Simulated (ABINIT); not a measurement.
Write the native input for ABINIT 10.8.3 (patched build) that does the following.

```
Task                : single point
Functional          : PBE
Potentials or basis : JTH PAW PBE v2.0
Cutoff              : 626 eV
k mesh              : 9 × 9 × 9
Occupations         : fermi-dirac, width 0.05 eV
Spin                : collinear spin, ferromagnetic start
Starting moments    : [7.0, 0.0] μB
Fine-grid cutoff    : 1224.51 eV
```

The structure of GdO lies in POSCAR:

```
GdO
1.0
    2.8018137600      0.0000000000      0.0000000000
    0.0000000000      2.8018137600      0.0000000000
    0.0000000000      0.0000000000      2.8018137600
Gd O
1 1
Direct
    0.0000000000      0.0000000000      0.0000000000  Gd
    0.5000000000      0.5000000000      0.5000000000  O
```

The cell comes from a database or a generator and needn't be the stable form of this composition.

The input as run:

run.abi

```
# Pseudopotentials
pp_dirpath "./"
pseudos "Gd.GGA_PBE-JTH.xml, O.GGA_PBE-JTH.xml"

# Structure
structure "poscar:POSCAR"
natom 2

# Plane-wave basis
ecut 23.0
pawecutdg 45.0
pawxcdev 0

# k points
kptopt 1
ngkpt 9 9 9
nshiftk 1
shiftk 0.0 0.0 0.0

# Exchange and correlation
ixc 11

# Bands and occupations
nband 21
occopt 3
tsmear 0.00183747

# Spin
nsppol 2
spinat
     0.0000000000     0.0000000000     7.0000000000
     0.0000000000     0.0000000000     0.0000000000

# SCF cycle
nstep 100
tolvrs 1.0e-9

# Output
iomode 3
prtwf 0
prtden 0
prteig 0
prtebands 0
```

Potentials or basis: JTH PAW PBE v2.0.

Run with:

```console
$ abinit run.abi > log 2>&1
```

It gave:

- Pressure: 52.0 GPa
- Band gap on the k mesh: none (metal or under the smearing width)
- Net moment: 1.39 μB per cell
- Site moments: Gd +1.36; O +0.00 μB
- Valence electrons inside the program's atomic spheres: Gd 16.08; O 4.59

Caveat: the pressure on the cell as given is tens of GPa; spin-orbit coupling is left out, which moves the levels of the heavy elements; the moment fell far below its start of 7 μB, so a state of higher moment may lie lower in energy; a cell with one magnetic atom can't hold antiferromagnetic order, which such compounds often take; without U or exact exchange the f levels are misplaced, which can close gaps and shift moments and volumes.

It took 2.9 min on 1 thread of Arm Neoverse V1 (shared host), peak memory 0.15 GiB.
